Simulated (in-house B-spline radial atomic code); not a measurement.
# Ir⁴⁹⁺: excited configurations

How much energy does it take to promote electrons of Ir⁴⁹⁺ to other shells? Each configuration is solved by itself and compared with the reference.

Method: Dirac-Hartree-Fock, average of configuration, Fermi nucleus, basis-set limit. Code: in-house B-spline radial atomic code version 1.

### 1 The atom as given

| Property | Result |
| --- | --- |
| element | iridium (Z = 77) |
| charge | +49 |
| electrons | 28 |
| configuration | [Ar] 3d10 |
| Hamiltonian | Dirac-Coulomb |
| nucleus | Fermi, rms radius 5.403 fm |

The outer shells:

[Ar] 3d10
```
[Ar] core
3d [↑↓][↑↓][↑↓][↑↓][↑↓]
```

Settings of the run:

```ini
Z = 77
electrons = 28.0
configuration = [Ar] 3d10
hamiltonian = dirac
method = hf
spin_polarised = False
nucleus = fermi
rms_radius = 5.4032
mass_number = 193
atomic_mass = 192.962923753
speed_of_light = 137.035999084
```

This reference run was done before. Its total energy is -16084.686481 hartree, and its levels are (the highest eight at most):

```tsv
orbital	occupation	energy (eV)	<r> (bohr)
2s1/2	2	-16126.1	0.07275
2p1/2	2	-15542.2	0.06009
2p3/2	4	-13902.8	0.06830
3s1/2	2	-5672.13	0.1858
3p1/2	2	-5417.61	0.1760
3p3/2	4	-5036.33	0.1897
3d3/2	4	-4629.78	0.1651
3d5/2	6	-4547.08	0.1693
```

### 2 [Ar] 3d9 7f1

Settings: those of step 1 with these lines changed.

```diff
@@ -2,3 +2,3 @@
 electrons = 28.0
-configuration = [Ar] 3d10
+configuration = [Ar] 3d9 7f1
 hamiltonian = dirac
```

From the run's result record (rounded, not every field):

```text
{
  "status": "converged",
  "iterations": 8,
  "energy [hartree]": {"total": -15942.7246922, "kinetic": 18353.0457664, "nuclear": -36830.2993186, "coulomb": 2772.60859435, "exact_exchange": -238.079734412},
  "breit [hartree]": {"gaunt": 20.66217, "retardation": -2.111282, "frequency_dependence": -0.3978773},
  "qed [hartree]": {"self_energy": 16.20556, "uehling": -3.19065, "wichmann_kroll": 0.1343772},
  "recoil [hartree]": 0.0294281,
  "total_with_corrections [hartree]": -15911.3929681,
  "orbitals [hartree, bohr; first row names the columns]": [
    ["name", "occ", "eps", "<r>"],
    ["1s1/2", 2.0, -2917.8847, 0.017436],
    ["2s1/2", 2.0, -597.65597, 0.072705],
    ["2p1/2", 2.0, -576.26646, 0.060047],
    ["2p3/2", 4.0, -515.96037, 0.068242],
    ["3s1/2", 2.0, -212.03964, 0.18503],
    ["3p1/2", 2.0, -202.75646, 0.17514],
    ["3p3/2", 4.0, -188.58783, 0.18869],
    ["3d3/2", 3.6, -174.13865, 0.16389],
    ["3d5/2", 5.4, -171.05308, 0.1681],
    ["7f5/2", 0.42857, -26.245991, 1.3067],
    ["7f7/2", 0.57143, -26.184532, 1.3103]
  ],
  "sum_r [bohr^k]": {"-1": 478.3535, "1": 4.854901, "2": 2.58678},
  "energy_minus_base [hartree]": 141.961789,
  "energy_minus_base_with_corrections [hartree]": 141.815119
}
```

Run time: 0.51 s. Hardware: 1 thread, shared host.

energy_minus_base is the energy less that of the reference run.

### 3 Configuration [Ne] 3s2 3p5 3d10 4s1

Settings: those of step 2 with these lines changed.

```diff
@@ -2,3 +2,3 @@
 electrons = 28.0
-configuration = [Ar] 3d9 7f1
+configuration = [Ne] 3s2 3p5 3d10 4s1
 hamiltonian = dirac
```

Results of the run:

```text
{
  "status": "converged",
  "iterations": 8,
  "energy [hartree]": {"total": -15998.0745759, "kinetic": 18407.4288353, "nuclear": -37002.3947787, "coulomb": 2835.09196721, "exact_exchange": -238.200599748},
  "breit [hartree]": {"gaunt": 20.58939, "retardation": -2.098207, "frequency_dependence": -0.386048},
  "qed [hartree]": {"self_energy": 16.25637, "uehling": -3.203669, "wichmann_kroll": 0.1348849},
  "recoil [hartree]": 0.02951816,
  "total_with_corrections [hartree]": -15966.7523338,
  "orbitals [hartree, bohr; first row names the columns]": [
    ["name", "occ", "eps", "<r>"],
    ["1s1/2", 2.0, -2915.7742, 0.017434],
    ["2s1/2", 2.0, -595.14866, 0.072702],
    ["2p1/2", 2.0, -573.71703, 0.060102],
    ["2p3/2", 4.0, -513.39627, 0.068321],
    ["3s1/2", 2.0, -209.73978, 0.18529],
    ["3p1/2", 1.6667, -200.70996, 0.17536],
    ["3p3/2", 3.3333, -186.61623, 0.18896],
    ["3d3/2", 4.0, -171.75858, 0.16431],
    ["3d5/2", 6.0, -168.69936, 0.16853],
    ["4s1/2", 1.0, -103.03755, 0.36633]
  ],
  "sum_r [bohr^k]": {"-1": 480.5887, "1": 3.901266, "2": 0.7957664},
  "energy_minus_base [hartree]": 86.6119054,
  "energy_minus_base_with_corrections [hartree]": 86.4557529
}
```

It took 0.33 s on 1 thread, shared host.

### 4 [Ar] 3d9 4d1

Settings: those of step 3 with these lines changed.

```diff
@@ -2,3 +2,3 @@
 electrons = 28.0
-configuration = [Ne] 3s2 3p5 3d10 4s1
+configuration = [Ar] 3d9 4d1
 hamiltonian = dirac
```

Results of the run:

```text
{
  "status": "converged",
  "iterations": 8,
  "energy [hartree]": {"total": -16004.5729127, "kinetic": 18415.897708, "nuclear": -37010.8808176, "coulomb": 2829.23632156, "exact_exchange": -238.826124745},
  "breit [hartree]": {"gaunt": 20.71734, "retardation": -2.121974, "frequency_dependence": -0.3977837},
  "qed [hartree]": {"self_energy": 16.20413, "uehling": -3.190251, "wichmann_kroll": 0.1343605},
  "recoil [hartree]": 0.02943668,
  "total_with_corrections [hartree]": -15973.1976521,
  "orbitals [hartree, bohr; first row names the columns]": [
    ["name", "occ", "eps", "<r>"],
    ["1s1/2", 2.0, -2915.5234, 0.017436],
    ["2s1/2", 2.0, -595.3936, 0.072719],
    ["2p1/2", 2.0, -573.97504, 0.06006],
    ["2p3/2", 4.0, -513.69075, 0.06826],
    ["3s1/2", 2.0, -210.12202, 0.18523],
    ["3p1/2", 2.0, -200.81214, 0.17536],
    ["3p3/2", 4.0, -186.68221, 0.18896],
    ["3d3/2", 3.6, -172.17189, 0.16414],
    ["3d5/2", 5.4, -169.09839, 0.16835],
    ["4d3/2", 0.4, -88.684558, 0.36482],
    ["4d5/2", 0.6, -87.657511, 0.36997]
  ],
  "sum_r [bohr^k]": {"-1": 480.6987, "1": 3.918404, "2": 0.8058566},
  "energy_minus_base [hartree]": 80.1135686,
  "energy_minus_base_with_corrections [hartree]": 80.0104346
}
```

Wall time 0.36 s (1 thread, shared host).

### 5 [Ne] 3s2 3p5 3d10 6p1

Settings: those of step 4 with these lines changed.

```diff
@@ -2,3 +2,3 @@
 electrons = 28.0
-configuration = [Ar] 3d9 4d1
+configuration = [Ne] 3s2 3p5 3d10 6p1
 hamiltonian = dirac
```

Results of the run:

```text
{
  "status": "converged",
  "iterations": 8,
  "energy [hartree]": {"total": -15934.6272551, "kinetic": 18329.8794222, "nuclear": -36815.7318521, "coulomb": 2788.51062966, "exact_exchange": -237.285454783},
  "breit [hartree]": {"gaunt": 20.52668, "retardation": -2.09181, "frequency_dependence": -0.3882471},
  "qed [hartree]": {"self_energy": 16.18118, "uehling": -3.18915, "wichmann_kroll": 0.1342961},
  "recoil [hartree]": 0.02934954,
  "total_with_corrections [hartree]": -15903.4249464,
  "orbitals [hartree, bohr; first row names the columns]": [
    ["name", "occ", "eps", "<r>"],
    ["1s1/2", 2.0, -2917.808, 0.017434],
    ["2s1/2", 2.0, -596.93088, 0.0727],
    ["2p1/2", 2.0, -575.58526, 0.060091],
    ["2p3/2", 4.0, -515.23899, 0.068307],
    ["3s1/2", 2.0, -211.22718, 0.1852],
    ["3p1/2", 1.6667, -202.29345, 0.1752],
    ["3p3/2", 3.3333, -188.16995, 0.18874],
    ["3d3/2", 4.0, -173.37817, 0.16411],
    ["3d5/2", 6.0, -170.30983, 0.16831],
    ["6p1/2", 0.33333, -40.410619, 0.90977],
    ["6p3/2", 0.66667, -39.168979, 0.93924]
  ],
  "sum_r [bohr^k]": {"-1": 478.1643, "1": 4.460894, "2": 1.61168},
  "energy_minus_base [hartree]": 150.059226,
  "energy_minus_base_with_corrections [hartree]": 149.78314
}
```

Wall time 0.38 s (1 thread, shared host).

### 6 Run with [Ne] 3s2 3p5 3d10 4p1

Settings: those of step 5 with these lines changed.

```diff
@@ -2,3 +2,3 @@
 electrons = 28.0
-configuration = [Ne] 3s2 3p5 3d10 6p1
+configuration = [Ne] 3s2 3p5 3d10 4p1
 hamiltonian = dirac
```

Results of the run:

```text
{
  "status": "converged",
  "iterations": 8,
  "energy [hartree]": {"total": -15991.0582126, "kinetic": 18391.2812512, "nuclear": -36978.6680328, "coulomb": 2834.37855845, "exact_exchange": -238.049989493},
  "breit [hartree]": {"gaunt": 20.61374, "retardation": -2.106094, "frequency_dependence": -0.3908565},
  "qed [hartree]": {"self_energy": 16.18643, "uehling": -3.189226, "wichmann_kroll": 0.1343045},
  "recoil [hartree]": 0.02938417,
  "total_with_corrections [hartree]": -15959.7805315,
  "orbitals [hartree, bohr; first row names the columns]": [
    ["name", "occ", "eps", "<r>"],
    ["1s1/2", 2.0, -2915.7517, 0.017435],
    ["2s1/2", 2.0, -595.11339, 0.072713],
    ["2p1/2", 2.0, -573.73304, 0.060102],
    ["2p3/2", 4.0, -513.41515, 0.068321],
    ["3s1/2", 2.0, -209.70227, 0.18535],
    ["3p1/2", 1.6667, -200.76117, 0.17533],
    ["3p3/2", 3.3333, -186.66595, 0.18892],
    ["3d3/2", 4.0, -171.79821, 0.16432],
    ["3d5/2", 6.0, -168.73879, 0.16853],
    ["4p1/2", 0.33333, -99.187101, 0.36156],
    ["4p3/2", 0.66667, -94.437673, 0.38085]
  ],
  "sum_r [bohr^k]": {"-1": 480.2804, "1": 3.909277, "2": 0.8035128},
  "energy_minus_base [hartree]": 93.6282687,
  "energy_minus_base_with_corrections [hartree]": 93.4275551
}
```

Run time: 0.35 s. Hardware: 1 thread, shared host.

### 7 All configurations in order

| net move | configuration | energy above the reference (eV) | with Breit, QED, recoil (eV) | largest <r> (bohr) |
| --- | --- | --- | --- | --- |
| 3d → 4d | [Ar] 3d9 4d1 | 2180.00 | 2177.19 | 0.370 |
| 3p → 4s | [Ne] 3s2 3p5 3d10 4s1 | 2356.83 | 2352.58 | 0.366 |
| 3p → 4p | [Ne] 3s2 3p5 3d10 4p1 | 2547.75 | 2542.29 | 0.381 |
| 3d → 7f | [Ar] 3d9 7f1 | 3862.98 | 3858.99 | 1.31 |
| 3p → 6p | [Ne] 3s2 3p5 3d10 6p1 | 4083.32 | 4075.81 | 0.939 |

Quantum defects of the promoted electron, δ = n − ζ/√(−2ε) with ζ = 50 and ε its orbital energy in hartree:

| promotion | δ |
| --- | --- |
| 3d → 4d | 0.233 |
| 3p → 4s | 0.517 |
| 3p → 4p | 0.392 |
| 3d → 7f | 0.094 |
| 3p → 6p | 0.380 |

The lowest of them is 3d → 4d at 2180.00 eV and the highest 3p → 6p at 4083.32 eV. Two partly filled shells share a symmetry and can mix in the average, which may lower the energy, for: 3d → 4d; 3p → 4p; 3p → 6p. These are averages over configurations, without correlation, not spectroscopic levels.
